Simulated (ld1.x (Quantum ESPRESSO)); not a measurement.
# A TM potential for molybdenum, from input to tests

Do these settings give a usable potential? It is generated, then checked for transferability, scattering, ghosts and hardness.

The numbers are computed with ld1.x (Quantum ESPRESSO) 7.5 (PBE, scalar-relativistic, spin-unpolarised reference atom).

## 1. The atom and the settings

Typed settings, in words:

```json
{
 "element": "molybdenum (Mo, Z = 42)",
 "type": "norm-conserving Troullier–Martins (Kleinman–Bylander form)",
 "frozen core": "[Kr]",
 "valence charge": "6",
 "reference configuration": "4d5 5s0.5 5p0 (charge +0.5)",
 "partial waves": "5p (bound, empty): rc 2.55 bohr; 4d (bound): rc 1.40 bohr; 4f channel at 0.05 Ry: rc 2.35 bohr; 5s (bound): rc 2.60 bohr",
 "local potential": "the s channel",
 "core correction": "a·sin(br)/r model core inside 0.65 bohr"
}
```

## 2. The generation run

Mo.in reads:

```
 &input
   title='Mo', zed=42., rel=1, dft='PBE', iswitch=3,
   config='[Kr] 4d5 4f-2 5s0.5 5p0',
   nld=4, rlderiv=2.85, eminld=-3.0, emaxld=5.0, deld=0.02
 /
 &inputp
   pseudotype=2, tm=.true., lloc=0,
   nlcc=.true., rcore=0.65,
   file_pseudopw='Mo.UPF', file_wfcaegen='ae.wfc', file_wfcncgen='nc.wfc', file_beta='beta', file_chi='chi'
 /
4
5P  2  1   0.00   0.00  2.55  2.55  0.0
4D  3  2   5.00   0.00  1.40  1.40  0.0
4F  4  3  -2.00   0.05  2.35  2.35  0.0
5S  1  0   0.50   0.00  2.60  2.60  0.0
 &test
   configts(1)='4d5 5s0.5 5p0'
 /
```

Run with:

```
$ ld1.x < Mo.in > Mo.out
```

What the program wrote to Mo.out (without the banner and most projector matrices):

```text
     Program LD1 v.7.5
     --------------------------- All-electron run ----------------------------

     Mo
     scalar relativistic calculation

     atomic number is 42.00
     dft =PBE   lsd =0 sic =0 latt =0  beta=0.20 tr2=1.0E-14
     Exchange-correlation= PBE
                           (   1   4   3   4   0   0   0)
     mesh =1229 r(mesh) = 100.71859 a.u. xmin = -7.00 dx = 0.01250
     1 Ry =  13.60569312 eV, c = 137.03599908

     n l     nl                  e(Ry)          e(Ha)          e(eV)
     1 0     1S 1( 2.00)     -1457.1770      -728.5885    -19825.9027
     2 0     2S 1( 2.00)      -206.0017      -103.0008     -2802.7958
     2 1     2P 1( 6.00)      -184.1829       -92.0915     -2505.9363
     3 0     3S 1( 2.00)       -35.2581       -17.6290      -479.7105
     3 1     3P 1( 6.00)       -28.1075       -14.0537      -382.4216
     4 0     4S 1( 2.00)        -4.9658        -2.4829       -67.5633
     4 1     4P 1( 6.00)        -3.0665        -1.5333       -41.7221
     3 2     3D 1(10.00)       -16.4749        -8.2375      -224.1526
     4 2     4D 1( 5.00)        -0.5100        -0.2550        -6.9391
     5 0     5S 1( 0.50)        -0.5041        -0.2521        -6.8587
     5 1     5P 1( 0.00)        -0.2468        -0.1234        -3.3572

     final scf error:  3.8E-15 reached in  27 iterations

     Etot =   -8097.043394 Ry,   -4048.521697 Ha, -110165.887629 eV

     Ekin =    8348.761690 Ry,    4174.380845 Ha,  113590.689512 eV
     Encl =  -19504.410255 Ry,   -9752.205128 Ha, -265371.020475 eV
     Eh   =    3305.397911 Ry,    1652.698956 Ha,   44972.229627 eV
     Exc  =    -246.792741 Ry,    -123.396370 Ha,   -3357.786292 eV

     normalization and overlap integrals

     s(1S/1S) =  1.000000  <r> =   0.0352  <r2> =    0.0017  r(max) =   0.0229
     s(2S/2S) =  1.000000  <r> =   0.1537  <r2> =    0.0279  r(max) =   0.1303
     s(2P/2P) =  1.000000  <r> =   0.1340  <r2> =    0.0219  r(max) =   0.1041
     s(3S/3S) =  1.000000  <r> =   0.4289  <r2> =    0.2107  r(max) =   0.3819
     s(3P/3P) =  1.000000  <r> =   0.4306  <r2> =    0.2158  r(max) =   0.3771
     s(4S/4S) =  1.000000  <r> =   1.1081  <r2> =    1.3928  r(max) =   0.9874
     s(4P/4P) =  1.000000  <r> =   1.2385  <r2> =    1.7615  r(max) =   1.0777
     s(3D/3D) =  1.000000  <r> =   0.4153  <r2> =    0.2074  r(max) =   0.3246
     s(4D/4D) =  1.000000  <r> =   1.9433  <r2> =    4.7047  r(max) =   1.3838
     s(5S/5S) =  1.000000  <r> =   3.4156  <r2> =   13.3278  r(max) =   2.8572
     s(5P/5P) =  1.000000  <r> =   4.6158  <r2> =   24.5645  r(max) =   3.7615

     ------------------------ End of All-electron run ------------------------

     --------------------- Generating NC pseudopotential ---------------------

      Generating local pot.: lloc=0, matching radius rcloc =   2.6000

      Computing core charge for nlcc:

       r > 0.65 : true rho core
       r < 0.65 : rho core = a sin(br)/r    a=  39.64  b=   3.86

      Integrated core pseudo-charge :  16.24

      Wfc   5P  rcut= 2.553  Using Troullier-Martins method

      Wfc   4D  rcut= 1.401  Using Troullier-Martins method

      Wfc   4F  rcut= 2.369  Using Troullier-Martins method

     ------------------- End of pseudopotential generation -------------------

     [... the all-electron block is printed once more ...]


     Computing logarithmic derivative in   2.83942
     Computing logarithmic derivative in   2.83942
     Computing the partial wave expansion
       no projector for channel:   0
     R is outside the sphere for l=    1 j= 0.00
     R is outside the sphere for l=    2 j= 0.00
     R is outside the sphere for l=    3 j= 0.00

     ---------------------- Testing the pseudopotential ----------------------

     Mo
     scalar relativistic calculation

     atomic number is 42.00   valence charge is  6.00
     dft =PBE   lsd =0 sic =0 latt =0  beta=0.20 tr2=1.0E-14
     mesh =1229 r(mesh) = 100.71859 xmin = -7.00 dx = 0.01250

     n l     nl             e AE (Ry)        e PS (Ry)    De AE-PS (Ry)
     3 2     4D   1( 5.00)       -0.51001       -0.51000       -0.00002
     1 0     5S   1( 0.50)       -0.50411       -0.50411        0.00000
     2 1     5P   1( 0.00)       -0.24675       -0.24675       -0.00000

     eps = 1.8E-15  iter = 10

     Etot =   -8097.043394 Ry,   -4048.521697 Ha, -110165.887629 eV
     Etotps =   -49.475310 Ry,     -24.737655 Ha,    -673.145888 eV

     Ekin =      18.459336 Ry,       9.229668 Ha,     251.152057 eV
     Encl =     -20.945267 Ry,     -10.472633 Ha,    -284.974869 eV
     Ehrt =      13.408215 Ry,       6.704108 Ha,     182.428060 eV
     Ecxc =     -39.580871 Ry,     -19.790435 Ha,    -538.525184 eV
     (Ecc =     -33.742546 Ry,     -16.871273 Ha,    -459.090720 eV)
     Epseu=     -20.816724 Ry,     -10.408362 Ha,    -283.225952 eV

     ---------------------- End of pseudopotential test ----------------------
```

Wall time 1.8 s (1 thread of Neoverse-V2, shared host). (Generation and the later configuration tests together.)

All-electron and pseudo partial waves u(r) = r·R(r), from the program's wave files:

```
r (bohr)    5p AE   5p PS    5s AE   5s PS
   0.130  -0.0400  0.0040  -0.0940  0.0111
   0.260   0.1085  0.0155   0.1445  0.0226
   0.390   0.0963  0.0328   0.1376  0.0351
   0.520  -0.0075  0.0535  -0.0299  0.0492
   0.650  -0.1121  0.0747  -0.1876  0.0653
   0.780  -0.1803  0.0940  -0.2708  0.0842
   0.910  -0.2063  0.1099  -0.2771  0.1065
   1.040  -0.1969  0.1220  -0.2254  0.1329
   1.170  -0.1620  0.1310  -0.1383  0.1639
   1.300  -0.1111  0.1386  -0.0343  0.1999
   1.430  -0.0518  0.1466   0.0731  0.2409
   1.560   0.0107  0.1569   0.1757  0.2864
   1.690   0.0729  0.1715   0.2688  0.3352
   1.820   0.1324  0.1917   0.3500  0.3855
   1.950   0.1879  0.2183   0.4186  0.4351
   2.080   0.2388  0.2510   0.4750  0.4812
   2.210   0.2848  0.2881   0.5199  0.5216
   2.340   0.3257  0.3261   0.5543  0.5546
   2.470   0.3617  0.3617   0.5792  0.5792
   2.600   0.3929  0.3929   0.5958  0.5958
   2.730   0.4197  0.4197   0.6053  0.6053
   2.860   0.4423  0.4423   0.6085  0.6085
   2.990   0.4609  0.4609   0.6064  0.6064
   3.120   0.4759  0.4759   0.6000  0.6000
   3.250   0.4875  0.4875   0.5898  0.5898
   3.380   0.4961  0.4961   0.5765  0.5765
```

## 3. Transferability test

Mo.test.in reads:

```
 &input
   title='Mo', zed=42., rel=1, dft='PBE', iswitch=2,
   config='[Kr] 4d5 4f-2 5s0.5 5p0'
 /
 &test
   file_pseudo='Mo.UPF', nconf=8,
   configts(1)='4d5 5s0.5 5p0',
   configts(2)='4d5 5s1 5p0',
   configts(3)='4d5 5s0 5p0',
   configts(4)='4d4 5s0 5p0',
   configts(5)='4d4 5s2 5p0',
   configts(6)='4d5.5 5s0.5 5p0',
   configts(7)='4d5 5s0 5p1',
   configts(8)='4d4 5s1 5p0'
 /
```

Run with:

```
$ ld1.x < Mo.test.in > Mo.test.out
```

Mo.test.out, the pseudopotential blocks:

```text
     ---------------------- Testing the pseudopotential ----------------------

     Mo
     scalar relativistic calculation

     atomic number is 42.00   valence charge is  6.00
     dft =PBE   lsd =0 sic =0 latt =0  beta=0.20 tr2=1.0E-14
     mesh =1229 r(mesh) = 100.71859 xmin = -7.00 dx = 0.01250

     n l     nl             e AE (Ry)        e PS (Ry)    De AE-PS (Ry)
     3 2     4D   1( 5.00)       -0.51001       -0.51000       -0.00002
     1 0     5S   1( 0.50)       -0.50411       -0.50411        0.00000
     2 1     5P   1( 0.00)       -0.24675       -0.24675       -0.00000

     eps = 2.2E-15  iter = 10

     Etot =   -8097.043394 Ry,   -4048.521697 Ha, -110165.887629 eV
     Etotps =   -49.475310 Ry,     -24.737655 Ha,    -673.145888 eV

     Ekin =      18.459336 Ry,       9.229668 Ha,     251.152057 eV
     Encl =     -20.945267 Ry,     -10.472633 Ha,    -284.974869 eV
     Ehrt =      13.408215 Ry,       6.704108 Ha,     182.428060 eV
     Ecxc =     -39.580871 Ry,     -19.790435 Ha,    -538.525184 eV
     (Ecc =     -33.742546 Ry,     -16.871273 Ha,    -459.090720 eV)
     Epseu=     -20.816724 Ry,     -10.408362 Ha,    -283.225952 eV

     ---------------------- End of pseudopotential test ----------------------

     ---------------------- Testing the pseudopotential ----------------------

     Mo
     [...]
     n l     nl             e AE (Ry)        e PS (Ry)    De AE-PS (Ry)
     3 2     4D   1( 5.00)       -0.27582       -0.27681        0.00099
     1 0     5S   1( 1.00)       -0.30034       -0.29944       -0.00090
     2 1     5P   1( 0.00)       -0.07669       -0.07634       -0.00035

     eps = 4.3E-15  iter = 20

     Etot =   -8097.243804 Ry,   -4048.621902 Ha, -110168.614337 eV
     Etotps =   -49.675522 Ry,     -24.837761 Ha,    -675.869902 eV
     dEtot_ae =      -0.200409 Ry
     dEtot_ps =      -0.200211 Ry,   Delta E=      -0.000198 Ry

     [...]
     ---------------------- End of pseudopotential test ----------------------

     ---------------------- Testing the pseudopotential ----------------------

     Mo
     [...]
     n l     nl             e AE (Ry)        e PS (Ry)    De AE-PS (Ry)
     3 2     4D   1( 5.00)       -0.76541       -0.76478       -0.00063
     1 0     5S   1( 0.00)       -0.72238       -0.72376        0.00138
     2 1     5P   1( 0.00)       -0.43422       -0.43512        0.00090

     eps = 4.5E-17  iter =  7

     Etot =   -8096.737397 Ry,   -4048.368698 Ha, -110161.724320 eV
     Etotps =   -49.168929 Ry,     -24.584464 Ha,    -668.977356 eV
     dEtot_ae =       0.305998 Ry
     dEtot_ps =       0.306381 Ry,   Delta E=      -0.000384 Ry

     [...]
     ---------------------- End of pseudopotential test ----------------------

     ---------------------- Testing the pseudopotential ----------------------

     Mo
     [...]
     n l     nl             e AE (Ry)        e PS (Ry)    De AE-PS (Ry)
     3 2     4D   1( 4.00)       -1.53074       -1.55369        0.02295  !
     1 0     5S   1( 0.00)       -1.30116       -1.30620        0.00503  !
     2 1     5P   1( 0.00)       -0.93263       -0.93702        0.00439

     eps = 2.5E-16  iter =  7

     Etot =   -8095.600994 Ry,   -4047.800497 Ha, -110146.262764 eV
     Etotps =   -48.023189 Ry,     -24.011594 Ha,    -653.388771 eV
     dEtot_ae =       1.442401 Ry
     dEtot_ps =       1.452121 Ry,   Delta E=      -0.009720 Ry

     [...]
     ---------------------- End of pseudopotential test ----------------------

     ---------------------- Testing the pseudopotential ----------------------

     Mo
     [...]
     n l     nl             e AE (Ry)        e PS (Ry)    De AE-PS (Ry)
     3 2     4D   1( 4.00)       -0.41543       -0.43268        0.01725  !
     1 0     5S   1( 2.00)       -0.35854       -0.35543       -0.00311
     2 1     5P   1( 0.00)       -0.10539       -0.10353       -0.00186

     eps = 7.8E-15  iter = 19

     Etot =   -8097.229206 Ry,   -4048.614603 Ha, -110168.415718 eV
     Etotps =   -49.650739 Ry,     -24.825370 Ha,    -675.532724 eV
     dEtot_ae =      -0.185811 Ry
     dEtot_ps =      -0.175429 Ry,   Delta E=      -0.010382 Ry

     [...]
     ---------------------- End of pseudopotential test ----------------------

     ---------------------- Testing the pseudopotential ----------------------

     Mo
     [...]
     n l     nl             e AE (Ry)        e PS (Ry)    De AE-PS (Ry)
     3 2     4D   1( 5.50)       -0.21805       -0.21556       -0.00249
     1 0     5S   1( 0.50)       -0.27516       -0.27646        0.00129
     2 1     5P   1( 0.00)       -0.06482       -0.06577        0.00095

     eps = 1.8E-16  iter =  9

     Etot =   -8097.223237 Ry,   -4048.611618 Ha, -110168.334509 eV
     Etotps =   -49.654318 Ry,     -24.827159 Ha,    -675.581417 eV
     dEtot_ae =      -0.179842 Ry
     dEtot_ps =      -0.179008 Ry,   Delta E=      -0.000834 Ry

     [...]
     ---------------------- End of pseudopotential test ----------------------

     ---------------------- Testing the pseudopotential ----------------------

     Mo
     [...]
     n l     nl             e AE (Ry)        e PS (Ry)    De AE-PS (Ry)
     3 2     4D   1( 5.00)       -0.36978       -0.37047        0.00069
     1 0     5S   1( 0.00)       -0.36632       -0.36645        0.00013
     2 1     5P   1( 1.00)       -0.12816       -0.12813       -0.00002

     eps = 9.4E-15  iter =  8

     Etot =   -8097.013001 Ry,   -4048.506501 Ha, -110165.474109 eV
     Etotps =   -49.444872 Ry,     -24.722436 Ha,    -672.731759 eV
     dEtot_ae =       0.030393 Ry
     dEtot_ps =       0.030438 Ry,   Delta E=      -0.000045 Ry

     [...]
     ---------------------- End of pseudopotential test ----------------------

     ---------------------- Testing the pseudopotential ----------------------

     Mo
     [...]
     n l     nl             e AE (Ry)        e PS (Ry)    De AE-PS (Ry)
     3 2     4D   1( 4.00)       -0.93829       -0.95611        0.01782  !
     1 0     5S   1( 1.00)       -0.80656       -0.80538       -0.00118
     2 1     5P   1( 0.00)       -0.49297       -0.49182       -0.00115

     eps = 3.3E-15  iter = 16

     Etot =   -8096.651146 Ry,   -4048.325573 Ha, -110160.550817 eV
     Etotps =   -49.075002 Ry,     -24.537501 Ha,    -667.699423 eV
     dEtot_ae =       0.392248 Ry
     dEtot_ps =       0.400308 Ry,   Delta E=      -0.008059 Ry

     [...]
     ---------------------- End of pseudopotential test ----------------------
```

Energies count from the reference configuration 4d5 5s0.5 5p0; the error is all-electron less pseudo. The frozen-core shift comes from a second all-electron run, not shown, with the core orbitals held at their reference shape; it is that run's ΔE less the relaxed one.

| valence configuration | charge | ΔE all-electron (eV) | error AE − PS (meV) | frozen-core shift (meV) |
| --- | --- | --- | --- | --- |
| 4d5 5s1 5p0 | 0 | -2.727 | -2.7 | +0.1 |
| 4d5 5s0 5p0 | +1 | 4.163 | -5.2 | +1.5 |
| 4d4 5s0 5p0 | +2 | 19.625 | -132 | +79 |
| 4d4 5s2 5p0 | 0 | -2.528 | -141 | +48 |
| 4d5.5 5s0.5 5p0 | 0 | -2.447 | -11 | +4.5 |
| 4d5 5s0 5p1 | 0 | 0.414 | -0.6 | +0.2 |
| 4d4 5s1 5p0 | +1 | 5.337 | -110 | +49 |

## 4. Scattering by logarithmic derivatives

Taken from the files of the generation run. The phase is arctan(r·u′/u) with u = r·R, unwrapped, with energies in Ry. A pole is an energy at which the radial function vanishes at the test radius. The pseudo phase is shifted by a multiple of π to meet the all-electron one at the reference energy. Levels narrower than the energy grid can be missing from the poles. The last column is the largest difference on the grid between −1 and +1 Ry.

```tsv
channel	radius (bohr)	reference (Ry)	poles AE	poles PS	window around the reference with phases within 0.05 rad (Ry)	largest difference near zero (rad)
s	2.84	-0.50	1.67	1.41	below 1.9	0.020
p	2.84	-0.25	2.77	2.30	-2.7 to 0.3	0.069
d	2.84	-0.51	-0.14, 4.82	-0.12	below 0.7	0.065
f	2.84	0.05	2.65	3.03	below 1.1	0.009
```

Phases (rad) along the scan:

```
E (Ry)    p AE    p PS    d AE    d PS
 -3.00   1.541   1.350   1.355   1.358
 -2.52   1.365   1.327   1.331   1.334
 -2.04   1.318   1.296   1.295   1.300
 -1.56   1.266   1.252   1.231   1.238
 -1.08   1.188   1.179   1.060   1.074
 -0.60   1.045   1.042  -0.504  -0.498
 -0.12   0.696   0.695  -1.584  -1.572
  0.36  -0.265  -0.320  -1.758  -1.729
  0.84  -1.054  -1.117  -1.894  -1.829
  1.32  -1.326  -1.378  -2.116  -1.945
  1.80  -1.448  -1.497  -2.737  -2.144
  2.28  -1.520  -1.569  -3.888  -2.609
  2.76  -1.570  -1.623  -4.349  -3.547
  3.24  -1.612  -1.672  -4.518  -4.148
  3.72  -1.651  -1.724  -4.604  -4.385
  4.20  -1.694  -1.789  -4.660  -4.501
  4.68  -1.748  -1.883  -4.702  -4.570
```

## 5. Plane-wave convergence, by spherical Bessel functions

A separate test, outside the generator: the pseudo-atom's Hamiltonian at the reference potential is diagonalised in spherical Bessel functions j_l(qr) that vanish at 20 bohr, with q² up to the cutoff.

All-electron valence levels (Ry): 5p -0.2467, 4d -0.5100, 5s -0.5041. The lowest levels of each channel (Ry) by cutoff; the last column sums, over occupied levels, occupation times the distance from the level at 400 Ry. A positive value at high cutoff is not a bound level.

```
cutoff (Ry)       p #1     p #2     d #1    f #1     s #1  Σ f·Δε (mRy)
          8   -39.9310  -0.2167  -0.0963  0.0284  -0.5014        2070.1
         12   -89.4540  -0.2403  -0.1575  0.0284  -0.5035        1762.6
         18  -111.1295  -0.2465  -0.3423  0.0283  -0.5040         838.4
         25  -111.6429  -0.2466  -0.4455  0.0283  -0.5041         322.7
         40  -111.9759  -0.2467  -0.5061  0.0283  -0.5041          19.3
         45  -112.1499  -0.2467  -0.5082  0.0283  -0.5041           9.2
         50  -112.1578  -0.2467  -0.5095  0.0283  -0.5041           2.7
         60  -112.2851  -0.2467  -0.5099  0.0283  -0.5041           0.5
         80  -112.4286  -0.2467  -0.5100  0.0283  -0.5041           0.1
        400  -112.4843  -0.2467  -0.5100  0.0283  -0.5041           0.0
```

The sum stays within 10 mRy from 45 Ry and within 1 mRy from 60 Ry. The sum leaves out empty levels, which can need more. Ghost test: ghost state, bound below the all-electron valence or empty levels of the same l: p at -1530.4 eV.

## 6. What came out

```
                                                quantity                      value
               cutoffs for 10 and 1 mRy, occupied levels            45 Ry and 60 Ry
                                            bound ghosts           p at -1530.43 eV
                            largest test error (AE − PS)  -141 meV, for 4d4 5s2 5p0
largest phase difference near zero energy, channels read                  0.069 rad
```

A bound ghost (p) makes it unfit for use: electrons can fall into a state that the atom doesn't have. By total energies transferability is poor: the largest error is 141 meV on 2.5 eV, for 4d4 5s2 5p0. The potential is of middling hardness: the looser tolerance needs 45 Ry. The slowest occupied level is 4d: taken alone it needs 50 Ry to come within 1 mRy, against 12 Ry for 5s. These are tests on the free atom; a crystal test is still owed.
